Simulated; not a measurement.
# Sr3Ru2O7 (I4/mmm): from the first guess to the electronic structure, part 2 of 4

What volume does Sr3Ru2O7 (I4/mmm) take, and is it a metal or an insulator at this level? The pressure is brought towards zero step by step, and the electronic structure follows.

DFT r²SCAN, scalar-relativistic, plane waves, PAW (the target; the first runs use scalar-relativistic PBE). The steps go on from the part before.

**3. First run at r²SCAN**

input.yaml reads:

```yaml
crystal:
  lattice:
    - [-1.9854474308, 1.9854474308, 10.2108440615]
    - [1.9854474308, -1.9854474308, 10.2108440615]
    - [1.9854474308, 1.9854474308, -10.2108440615]
  atoms:
    - { symbol: Sr, position: [0.5, 0.5, 0.0] }
    - { symbol: Sr, position: [0.3160519046, 0.3160519046, 0.0] }
    - { symbol: Sr, position: [0.6839480954, 0.6839480954, 0.0] }
    - { symbol: Ru, position: [0.0977601495, 0.0977601495, 0.0], spin: 2.0 }
    - { symbol: Ru, position: [0.9022398505, 0.9022398505, 0.0], spin: 2.0 }
    - { symbol: O, position: [0.0, 0.0, 0.0] }
    - { symbol: O, position: [0.1958962685, 0.1958962685, 0.0] }
    - { symbol: O, position: [0.8041037315, 0.8041037315, 0.0] }
    - { symbol: O, position: [0.5965248775, 0.0965248775, 0.5] }
    - { symbol: O, position: [0.0965248775, 0.5965248775, 0.5] }
    - { symbol: O, position: [0.4034751225, 0.9034751225, 0.5] }
    - { symbol: O, position: [0.9034751225, 0.4034751225, 0.5] }
basis:
  ecutwfc: 500
  ecutrho_ratio: 4
kpoints:
  mp_grid: { grid: [8, 8, 8] }
hamiltonian:
  xc: r2scan
scf:
  occupations: { method: gaussian, width: 0.05 }
output:
  forces: true
  stress: true
  eigenvalues: true
  populations: true
magnetization:
  spin_polarized: true
relax:
  f_tol: 0.02
  max_steps: 40
  cell: { stress_tol: 0.2, fix: [volume] }
```

The run is started by

```console
dft run input.yaml --threads 4 --pin off --max-ram 10240MiB --backend cpu --events-out ev --progress --plain --runs-dir out
```

What it wrote:

```text
Warning: RAYON_NUM_THREADS=4 ignored (pool sized by the plan → 4); use --threads N
basis.fft_grid_basis auto: the FFT boxes are laid along the combinations [[1, 0, 1], [0, 1, 1], [0, 0, 1]] of the cell's own vectors, 3.971, 3.971 and 10.590 Å long. The dense box has 30×30×80 points. Along the cell's own vectors, as sized, it would have 80×80×80, 7.11 times as many. Of the 16 symmetry operations that the crystal satisfies within crystal.symmetry.tolerance (time reversal apart; of a slab, those that keep its plane) the dense box along the cell's own vectors carries 16, and the one as laid loses 12 of those. basis.fft_grid_basis: typed keeps the cell's own vectors: state it where this run's energies or levels are differenced outside the engine with another run's, or held beside a run that keeps those vectors.
Engine: dft, aarch64-unknown-linux-gnu
Pseudopotentials: kind: paw
Pseudopotential: Sr, paw, valence charge 10, recommended cutoff 500 eV (meta_gga), Sr.paw
Pseudopotential: Ru, paw, valence charge 16, recommended cutoff 500 eV (meta_gga), Ru.paw
Pseudopotential: O, paw, valence charge 6, recommended cutoff 500 eV (meta_gga), O.paw
Functional definition: r2SCAN
  parameter k0 = 0.174
  parameter k1 = 0.065
  parameter a1 = 4.9479
  exchange = r2scan_x(k0 = k0, k1 = k1, a1 = a1)
  correlation = r2scan_c
Crystal: 12 atoms, lattice volume = 161.005 Å³
Basis set: ecut = 500 eV, 4069 PW (Γ), FFT grids on a1+a3, a2+a3, a3, exchange–correlation on 120×120×320 points (64 copies of the dense FFT grid, shifted against one another)
Bands: 66, of which v1, the nominal top of the filled ones, is band 52 counted from 1 (51 counted from 0)
Symmetry: 16 space group operations
Space group: I4/mmm (ITA 139), of the structure as read, at distance tolerance 5.4e-5 Å
Magnetic group: BNS 139.531 (UNI 1191), of the structure as read, at distance tolerance 5.4e-5 Å
k-points: 59 of 512
Non-local potential: Sr, projectors of the file, l = 0: 3, l = 1: 2, l = 2: 2
Non-local potential: Ru, projectors of the file, l = 0: 3, l = 1: 2, l = 2: 2, l = 3: 1
Non-local potential: O, projectors of the file, l = 0: 2, l = 1: 2, l = 2: 1
PAW form: soft (Blöchl's): semilocal exchange-correlation on the pseudo side does not see the compensation charge
PAW frozen core: Sr, regenerated for the run's functional (the file was generated under x = pbe(κ = 0.804, μ = 0.2195149727645171), c = pbe(β = 0.06672455060314922))
PAW frozen core: Ru, regenerated for the run's functional (the file was generated under x = pbe(κ = 0.804, μ = 0.2195149727645171), c = pbe(β = 0.06672455060314922))
PAW frozen core: O, regenerated for the run's functional (the file was generated under x = pbe(κ = 0.804, μ = 0.2195149727645171), c = pbe(β = 0.06672455060314922))
PAW one-centre angular grid: Sr, 302 points (default); XC on 160 Gauss nodes
PAW one-centre angular grid: Ru, 590 points (default); XC on 160 Gauss nodes
PAW one-centre angular grid: O, 302 points (default); XC on 160 Gauss nodes
Initial density: superposition of atomic densities (chi_scale 0.1, normalization cell, long waves <1 % of neutral atoms (reshape's long-wave potential 1.00 eV rms, cloud 2.61 Å wide))
Starting moments: Σ|m| = 4 μB on 2 of 12 sites
Initial wavefunctions: pseudopotential atomic-orbital guess
Functional: x = r2scan, c = r2scan; τ floored in thin density (d = 2e-4 eV/Å³)
SCF iter   1: F=—  HF=-26439.625321 eV  |F-HF|=—  |Δ(HF+E_count)|=         —  Δρ=5.61e-2 (↑5.61e-2 ↓4.73e-2)  dr2=4.10e1  dr2_τ=3.88e-1  dr2_m=3.79e-1  M=4.088 μB ∫|m|=4.229 μB  β_m=1.00  ethr=3.10e-3  ⟨swp⟩=10.7  Hψ=40523  notcnv=0  defer=21
Mixer restart at iter 1: flushing history
preconditioner: auto → Kerker (q_TF=auto, 2.537 Å⁻¹)  [metal: Δε(μ)=0.010 eV  Ē_g=13.673 eV  σ=0.050 eV  W_gap=0.12  n_scr=44 (ndim 8)  ℏωp=26.5 eV  f_vac=0.000  D(μ)=4.22/eV (n_scr^D=22)]
spin=Collinear: Kerker preconditioning applied to the charge; magnetization (m = ρ↑ − ρ↓) channel mixes plain (no charge-response kernel on spin).
SCF iter   2: F=—  HF=-26438.925130 eV  |F-HF|=—  |Δ(HF+E_count)|=   7.00e-1  Δρ=3.47e-2 (↑3.47e-2 ↓3.40e-2)  dr2=2.14e1  dr2_τ=4.27e-2  dr2_m=2.87e-2  M=4.118 μB ∫|m|=4.253 μB  β_m=1.00  ethr=3.10e-3  ⟨swp⟩=2.5  Hψ=15911  notcnv=0  defer=831  κ⁻¹=1.0e0(r=1)
SCF iter   3: F=—  HF=-26436.167346 eV  |F-HF|=—  |Δ(HF+E_count)|=    2.76e0  Δρ=1.63e-2 (↑1.39e-2 ↓1.63e-2)  dr2=5.56e0  dr2_τ=1.23e-2  dr2_m=2.91e-2  M=4.143 μB ∫|m|=4.313 μB  β_m=1.00  ethr=3.10e-3  ⟨swp⟩=3.6  Hψ=16949  notcnv=0  defer=863  κ⁻¹=5.2e-2(r=2)
SCF iter   4: F=—  HF=-26435.514092 eV  |F-HF|=—  |Δ(HF+E_count)|=   6.53e-1  Δρ=1.32e-2 (↑1.18e-2 ↓1.32e-2)  dr2=3.03e0  dr2_τ=9.74e-3  dr2_m=9.18e-3  M=4.132 μB ∫|m|=4.298 μB  β_m=1.00  ethr=3.10e-3  ⟨swp⟩=3.1  Hψ=10786  notcnv=0  defer=859  κ⁻¹=9.8e-3(r=3)
SCF iter   5: F=—  HF=-26435.460466 eV  |F-HF|=—  |Δ(HF+E_count)|=   5.36e-2  Δρ=7.89e-3 (↑7.63e-3 ↓7.89e-3)  dr2=1.26e0  dr2_τ=3.89e-3  dr2_m=4.41e-3  M=4.074 μB ∫|m|=4.235 μB  β_m=1.00  ethr=2.91e-3  ⟨swp⟩=2.9  Hψ=13668  notcnv=0  defer=861  κ⁻¹=2.5e-3(r=4)
SCF iter   6: F=—  HF=-26435.431863 eV  |F-HF|=—  |Δ(HF+E_count)|=   2.86e-2  Δρ=5.80e-3 (↑5.80e-3 ↓5.24e-3)  dr2=4.86e-1  dr2_τ=4.23e-3  dr2_m=2.10e-3  M=4.063 μB ∫|m|=4.218 μB  β_m=1.00  ethr=1.21e-3  ⟨swp⟩=2.2  Hψ=15611  notcnv=0  defer=882  κ⁻¹=7.9e-4(r=5)
SCF iter   7: F=—  HF=-26435.380321 eV  |F-HF|=—  |Δ(HF+E_count)|=         —  Δρ=4.19e-3 (↑4.19e-3 ↓3.86e-3)  dr2=2.33e-1  dr2_τ=1.37e-3  dr2_m=4.20e-3  M=4.063 μB ∫|m|=4.215 μB  β_m=1.00  ethr=4.67e-4  ⟨swp⟩=2.0  Hψ=8531  notcnv=0  defer=882
Mixer restart at iter 7: flushing history
SCF iter   8: F=—  HF=-26435.384601 eV  |F-HF|=—  |Δ(HF+E_count)|=         —  Δρ=2.80e-3 (↑2.79e-3 ↓2.80e-3)  dr2=2.08e-1  dr2_τ=6.42e-4  dr2_m=4.82e-4  M=4.063 μB ∫|m|=4.209 μB  β_m=1.00  ethr=2.24e-4  ⟨swp⟩=1.9  Hψ=8154  notcnv=0  defer=882
Mixer restart at iter 8: flushing history
SCF iter   9: F=—  HF=-26435.381632 eV  |F-HF|=—  |Δ(HF+E_count)|=   2.97e-3  Δρ=2.25e-3 (↑2.19e-3 ↓2.25e-3)  dr2=1.77e-1  dr2_τ=3.65e-4  dr2_m=1.17e-4  M=4.063 μB ∫|m|=4.209 μB  β_m=1.00  ethr=2.00e-4  ⟨swp⟩=1.0  Hψ=7788  notcnv=0  defer=882  κ⁻¹=1.0e0(r=1)
SCF iter  10: F=—  HF=-26435.359439 eV  |F-HF|=—  |Δ(HF+E_count)|=   2.22e-2  Δρ=1.94e-3 (↑1.94e-3 ↓1.71e-3)  dr2=5.89e-2  dr2_τ=2.67e-4  dr2_m=7.36e-4  M=4.063 μB ∫|m|=4.208 μB  β_m=1.00  ethr=1.70e-4  ⟨swp⟩=2.6  Hψ=12831  notcnv=0  defer=882  κ⁻¹=1.6e-3(r=2)
SCF iter  11: F=—  HF=-26435.351306 eV  |F-HF|=—  |Δ(HF+E_count)|=   8.13e-3  Δρ=1.53e-3 (↑1.40e-3 ↓1.53e-3)  dr2=2.83e-2  dr2_τ=2.38e-4  dr2_m=1.33e-4  M=4.063 μB ∫|m|=4.202 μB  β_m=1.00  ethr=5.66e-5  ⟨swp⟩=1.7  Hψ=9254  notcnv=0  defer=878  κ⁻¹=8.5e-4(r=3)
SCF iter  12: F=—  HF=-26435.348060 eV  |F-HF|=—  |Δ(HF+E_count)|=   3.25e-3  Δρ=9.61e-4 (↑9.61e-4 ↓6.85e-4)  dr2=7.51e-3  dr2_τ=7.04e-5  dr2_m=2.64e-4  M=4.063 μB ∫|m|=4.201 μB  β_m=1.00  ethr=2.72e-5  ⟨swp⟩=1.3  Hψ=8734  notcnv=0  defer=898  κ⁻¹=7.4e-4(r=4)
SCF iter  13: F=—  HF=-26435.349435 eV  |F-HF|=—  |Δ(HF+E_count)|=   1.38e-3  Δρ=5.27e-4 (↑5.16e-4 ↓5.27e-4)  dr2=1.76e-3  dr2_τ=2.70e-5  dr2_m=1.58e-5  M=4.063 μB ∫|m|=4.205 μB  β_m=1.00  ethr=7.22e-6  ⟨swp⟩=2.2  Hψ=13379  notcnv=0  defer=902  κ⁻¹=7.3e-4(r=5)
SCF iter  14: F=—  HF=-26435.349557 eV  |F-HF|=—  |Δ(HF+E_count)|=   1.22e-4  Δρ=3.53e-4 (↑3.53e-4 ↓3.49e-4)  dr2=5.33e-4  dr2_τ=1.06e-5  dr2_m=1.71e-5  M=4.063 μB ∫|m|=4.206 μB  β_m=1.00  ethr=1.69e-6  ⟨swp⟩=2.2  Hψ=11317  notcnv=0  defer=902  κ⁻¹=5.5e-4(r=6)
SCF iter  15: F=—  HF=-26435.349612 eV  |F-HF|=—  |Δ(HF+E_count)|=   5.49e-5  Δρ=1.66e-4 (↑1.53e-4 ↓1.66e-4)  dr2=1.04e-4  dr2_τ=2.67e-6  dr2_m=1.56e-6  M=4.063 μB ∫|m|=4.205 μB  β_m=1.00  ethr=5.12e-7  ⟨swp⟩=2.5  Hψ=13110  notcnv=0  defer=901  κ⁻¹=1.6e-4(r=7)
SCF iter  16: F=—  HF=-26435.349654 eV  |F-HF|=—  |Δ(HF+E_count)|=   4.25e-5  Δρ=7.63e-5 (↑5.75e-5 ↓7.63e-5)  dr2=1.51e-5  dr2_τ=6.84e-7  dr2_m=8.24e-7  M=4.063 μB ∫|m|=4.205 μB  β_m=1.00  ethr=1.00e-7  ⟨swp⟩=3.0  Hψ=13995  notcnv=0  defer=901  κ⁻¹=5.3e-5(r=8)
SCF iter  17: F=—  HF=-26435.349666 eV  |F-HF|=—  |Δ(HF+E_count)|=   1.14e-5  Δρ=3.50e-5 (↑3.47e-5 ↓3.50e-5)  dr2=3.30e-6  dr2_τ=1.75e-7  dr2_m=5.79e-8  M=4.063 μB ∫|m|=4.205 μB  β_m=1.00  ethr=1.45e-8  ⟨swp⟩=2.0  Hψ=12284  notcnv=0  defer=901  κ⁻¹=1.3e-5(r=8)
SCF iter  18: F=—  HF=-26435.349670 eV  |F-HF|=—  |Δ(HF+E_count)|=   4.57e-6  Δρ=2.03e-5 (↑2.00e-5 ↓2.03e-5)  dr2=1.24e-6  dr2_τ=5.51e-8  dr2_m=7.69e-9  M=4.063 μB ∫|m|=4.205 μB  β_m=1.00  ethr=3.17e-9  ⟨swp⟩=2.3  Hψ=12497  notcnv=0  defer=901  κ⁻¹=1.4e-5(r=8)
SCF iter  19: F=—  HF=-26435.349673 eV  |F-HF|=—  |Δ(HF+E_count)|=   2.25e-6  Δρ=5.26e-6 (↑5.09e-6 ↓5.26e-6)  dr2=9.94e-8  dr2_τ=2.62e-9  dr2_m=7.01e-9  M=4.063 μB ∫|m|=4.205 μB  β_m=1.00  ethr=1.19e-9  ⟨swp⟩=2.0  Hψ=13944  notcnv=0  defer=901  κ⁻¹=2.8e-6(r=8)
SCF iter  20: F=-26435.349673 eV  HF=-26435.349673 eV  |F-HF|=3.79e-8  |Δ(HF+E_count)|=   2.19e-8  Δρ=2.72e-6 (↑2.72e-6 ↓2.63e-6)  dr2=2.61e-8  dr2_τ=8.71e-10  dr2_m=2.53e-10  M=4.063 μB ∫|m|=4.205 μB  ethr=9.56e-11  ⟨swp⟩=14.0  Hψ=44127  notcnv=0
SCF 1 converged in 20 iterations: F = -26435.349673 eV  dr2 = 2.61e-8
relax step   1: F+E_penalty+E_count = -26435.34967273 eV  Δ(F+E_penalty+E_count) = +0.000e0 eV  max|allowed force component| = 1.867e-1 eV/Å  Δτ_max = 0.0000 Å  P = -3.588 GPa  Ω = 161.005 Å³  fix = [volume]  reactions: volume -3.588 GPa  (20 SCF iters, dr2 threshold 1.00e-7 eV, accepted)
[... 15 lines left out ...]
relax step   2: F+E_penalty+E_count = -26435.35344062 eV  Δ(F+E_penalty+E_count) = -3.768e-3 eV  max|allowed force component| = 7.889e-2 eV/Å  Δτ_max = 0.0217 Å  P = -3.286 GPa  Ω = 161.005 Å³  energy of the carried Pulay correction = +2.582e-17 eV  fix = [volume]  reactions: volume -3.286 GPa  (8 SCF iters, dr2 threshold 1.20e-6 eV, accepted)
[... 13 lines left out ...]
relax step   3: F+E_penalty+E_count = -26435.35295897 eV  Δ(F+E_penalty+E_count) = +4.817e-4 eV  max|allowed force component| = 1.160e-1 eV/Å  Δτ_max = 0.0173 Å  P = -3.224 GPa  Ω = 161.005 Å³  energy of the carried Pulay correction = +2.582e-17 eV  fix = [volume]  (8 SCF iters, dr2 threshold 3.89e-7 eV, rejected (line search))
[... 16 lines left out ...]
relax step   4: F+E_penalty+E_count = -26435.35421803 eV  Δ(F+E_penalty+E_count) = -7.774e-4 eV  max|allowed force component| = 1.622e-2 eV/Å  Δτ_max = 0.0066 Å  P = -3.294 GPa  Ω = 161.005 Å³  fix = [volume]  reactions: volume -3.294 GPa  (12 SCF iters, accepted)
[... 19 lines left out ...]
relax step   5: F+E_penalty+E_count = -26435.35421547 eV  Δ(F+E_penalty+E_count) = +2.561e-6 eV  max|allowed force component| = 1.620e-2 eV/Å  Δτ_max = 0.0000 Å  P = -3.295 GPa  Ω = 161.005 Å³  fix = [volume]  reactions: volume -3.295 GPa  stress off target by 2.90e-2 GPa on what of the cell is left free  SCF on the basis re-selected at this cell (its energy is not comparable with the rows above)  (13 SCF iters)
basis re-selected at this cell: Δ(F+E_penalty+E_count) = +2.561e-6 eV, ΔP = -0.000 GPa vs the last step (what re-selecting the basis moved, of the pressure what is left beyond the Pulay correction that the steps carried, after the strain that the cell walked since its last selection, with what the two solves' SCF thresholds leave and, on support functions, any second-order correction that the steps lacked; it is no measure of the basis error at this ecutwfc). This SCF's stress stands 2.90e-2 GPa from its target on what of the cell is left free (relax.cell.stress_tol is 2.00e-1 GPa) and its largest allowed force component is 1.62e-2 eV/Å (relax.f_tol is 2.00e-2 eV/Å): within both
an SCF from antiferromagnetic starting moments (0.00, 0.00, 0.00, -2.00, 2.00, 0.00, 0.00, 0.00, 0.00, 0.00, 0.00, 0.00 Bohr magnetons, atom by atom) was not made, so that it is not known whether that order lies lower: the deck asks for what bars it, or types moments that do (magnetization.spin_polarized, in the input reference, names some of the keys), or the run goes by scf.lower_state_search: light, the default, which as a rule tries one only behind a close that has lost an order of both signs, or on which an open d or half-filled 4f shell of a PAW file has lost a moment that was set nearer to Hund's than to what is left; or, under a Hubbard U, one that names an f shell that the input leaves bare beside given moments, or a larger moment for a shell of low spin that is given one. standard, with a start from the atoms, tries one behind each close (in a relaxation, ahead of its steps or at their end). To set out from that order, type those moments (crystal.atoms[].spin; where shells were raised to Hund's moment, beside crystal.symmetry.detect: false) under scf.lower_state_search: light. The bands of the close that named these starting moments, or of the one ahead of a search that led to it (under cold or Methfessel-Paxton smearing those of the Gaussian ahead of it) read a cost of +136.25 meV for the turn to them, carried on from a small turn (+136.25 by the pairs of d shells alone)
SCF converged after 13 iterations
Stability not checked: this state was not tested for a lower state beside it, because the mixer in use, unlike msr1, does not test its closes by its own steps (another_mixer; see scf.mixing.algorithm and scf.lower_state_search)
Magnetization: 4.0625 μB (54.0313 up, 49.9687 down)
Absolute magnetization: 4.2086 μB (∫|ρ↑−ρ↓|, with the PAW one-centre terms)
Spin contamination: 0.0149 ħ² per cell (⟨S²⟩ above its minimum at these occupations)
Per-site moments (μB) at R_I (Å): [(0.0033894122429428543, 1.153678478653746), (0.0008711325211126743, 1.0245237110906456), (0.0008711325211129751, 1.0245237110906482), (1.133930478529316, 0.8181658833083145), (1.1339304785293165, 0.8181658833083147), (0.24253420083674826, 0.8210701589504648), (0.06904340192721922, 0.8249891169514857), (0.06904340192721908, 0.8249891169514821), (0.1591446092609076, 0.8181658833083145), (0.15914460926090684, 0.8181658833083145), (0.15914460926090754, 0.8181658833083147), (0.15914460926090698, 0.8181658833083147)]
Free energy (F): -26435.354215 eV
Harris-Foulkes:  -26435.354215 eV  (|F-HF|=6.66e-10)
Internal energy: -26435.353391 eV  (E = F + TS)
E sigma→0 (E₀):  -26435.353803 eV
Entropy (-TS):   -0.000825 eV (-0.069 meV/atom)
Fermi energy:    11.615316 eV
--- Per-component energies (eV) ---
  E_band       = -657.366671
  E_kinetic    = 2990.843146
  E_local      = -9045.460278  (includes V_loc(G=0)·N_el)
  E_nonlocal   = 1624.233288
  E_hartree    = 3151.168000
  E_xc         = -1373.235700
  E_vxc        = -1804.270199  (∫ρ·V_xc dr)
  E_paw        = -16223.073104  (= ΣΔE_a)
  E_vpaw       = -836.885973  (= ΣTr[D̂ρ^β])
  E_aug_tail   = 0.007774  (compensation charges beyond the density's cutoff)
  E_vtau       = 111.831341  (kinetic-family band-sum trace: ∫τ·v_τ [+ j·A + Jᵃ·Aᵃ] dr)
  E_ewald      = -7558.552909
  E_core_change = -1.283607  (= ΣΔE_core)
  E_smearing   = -0.000825  (= −TS)
  E_closure    = -0.000000  (closes the sum)
  Σ components = -26435.354215   (vs F -26435.354215, Δ=0.00e0)
--- Forces (eV/Å), atoms counted from 1 ---
  atom   1  Sr    -0.00000000     0.00000000     0.00000000
  atom   2  Sr     0.00000000     0.00000000    -0.00135281
  atom   3  Sr    -0.00000000    -0.00000000     0.00135281
  atom   4  Ru    -0.00000000     0.00000000    -0.01620308
  atom   5  Ru    -0.00000000    -0.00000000     0.01620308
  atom   6  O      0.00000000     0.00000000    -0.00000000
  atom   7  O     -0.00000000    -0.00000000     0.00597509
  atom   8  O      0.00000000     0.00000000    -0.00597509
  atom   9  O      0.00000000     0.00000000     0.00271044
  atom  10  O     -0.00000000     0.00000000     0.00271044
  atom  11  O      0.00000000     0.00000000    -0.00271044
  atom  12  O      0.00000000     0.00000000    -0.00271044
  max |Σ_I F_I| component: 3.04e-18 eV/Å
--- Stress (GPa, compression-positive) ---
       -3.280024      -0.000000      -0.000000
       -0.000000      -3.280024       0.000000
       -0.000000       0.000000      -3.323507
  P = ⅓ Tr σ = -3.2945 GPa (-32.945 kbar)
--- Band table (eV; the first three rows and the last of 118) ---
  k-point 0 ↑: bands = ["-65.5496", "-65.5496", "-34.8126", "-34.8126", "-34.8122", "-34.8122", "-34.7652", "-34.7563", "-24.3249", "-24.0350", "-23.9963", "-9.4107", "-9.3168", "-8.5436", "-8.5291", "-8.4054", "-7.4716", "-7.3255", "-5.6726", "-5.6726", "-5.5588", "-5.4539", "-5.4539", "-5.3455", "-5.3455", "-5.1169", "-5.0256", "4.5077", "5.9081", "5.9081", "6.2354", "6.2354", "6.4478", "6.4478", "6.4620", "6.6619", "7.0952", "7.0952", "7.1195", "7.3193", "7.6271", "7.8283", "7.8583", "8.0633", "8.0633", "8.1400", "8.1400", "8.7266", "8.7266", "8.8000", "9.5232", "9.5232", "10.4897", "10.4897", "11.2606", "11.2640", "12.4605", "14.0040", "14.9130", "15.0919", "15.8852", "15.9657", "17.0459", "17.1331", "17.4242", "18.0219"]
[... 3 lines left out ...]
--- Relaxed structure (4 steps of the walk, 3 accepted, 1 SCFs on fresh bases) ---
  F+E_penalty+E_count = -26435.35421547 eV   max|allowed force component| = 1.620e-2 eV/Å   (the final SCF, on the basis selected at the relaxed cell)
  cell:  # Å, volume = 161.0047 Å³
    - [-1.9833455306729233, 1.9833455306729233, 10.232497925274037]
    - [1.9833455306729233, -1.9833455306729233, 10.232497925274037]
    - [1.9833455306729233, 1.9833455306729233, -10.232497925274037]
  atoms:
    - { symbol: Sr, position: [0.5000000000000001, 0.5000000000000001, -4.745653200348745e-35] }
    - { symbol: Sr, position: [0.3163519123974863, 0.3163519123974863, 5.414096942804345e-35] }
    - { symbol: Sr, position: [0.6836480876025138, 0.6836480876025138, 6.560147706742e-35] }
    - { symbol: Ru, position: [0.09726232671353709, 0.09726232671353709, -1.972326388702048e-35] }
    - { symbol: Ru, position: [0.9027376732864629, 0.9027376732864629, 3.09064804461228e-35] }
    - { symbol: O, position: [-2.1236288909229183e-20, -2.1236288909229186e-20, -3.8444113568213987e-35] }
    - { symbol: O, position: [0.1949888853435758, 0.1949888853435758, 1.5285239612282907e-34] }
    - { symbol: O, position: [0.8050111146564246, 0.8050111146564246, 1.963232570967764e-34] }
    - { symbol: O, position: [0.5963550256244949, 0.09635502562449483, 0.5000000000000001] }
    - { symbol: O, position: [0.09635502562449483, 0.5963550256244949, 0.5000000000000001] }
    - { symbol: O, position: [0.40364497437550534, 0.9036449743755053, 0.5] }
    - { symbol: O, position: [0.9036449743755053, 0.40364497437550534, 0.5] }
--- Löwdin populations: 12 sites ---
  site symbol       q [e]    m [muB]
     0     Sr      8.2665     0.0184
     1     Sr      8.2844     0.0099
     2     Sr      8.2844     0.0099
     3     Ru     14.7147     1.3416
     4     Ru     14.7147     1.3416
     5      O      6.8890     0.3036
     6      O      7.0907     0.0902
     7      O      7.0907     0.0902
     8      O      6.9211     0.2018
     9      O      6.9211     0.2018
    10      O      6.9211     0.2018
    11      O      6.9211     0.2018
  spilling = 0.009427 (of n_electrons = 104.000000)
```

It took 9 min on 4 threads of Arm Neoverse N1, shared host; peak memory 1.7 GiB.

The steps of the relaxation:

```
step  energy from step 1 (meV/atom)  largest force component (eV/Å)  pressure (GPa)  volume (Å³/atom)
   1                            0.0                           0.187           -3.59            13.417
   2                           -0.3                           0.079           -3.29            13.417
   3                           -0.3                           0.116           -3.22            13.417
   4                           -0.4                           0.016           -3.29            13.417
   5                           -0.4                           0.016           -3.29            13.417
```

Step 1 is the start. Step 3 was tried and not accepted. Step 5 repeats the geometry before it on a plane-wave basis chosen anew for the final cell, which leaves the energy as it was. The run keeps the 16 symmetry operations that it found, so it can't reach a distortion that breaks them.

This gives: volume 13.417 Å³/atom, pressure -3.29 GPa, no gap, moments in the atoms' spheres Ru 1.13; O 0.24, 0.07, 0.16 μB.

(Part 2 of 4 ends here.)
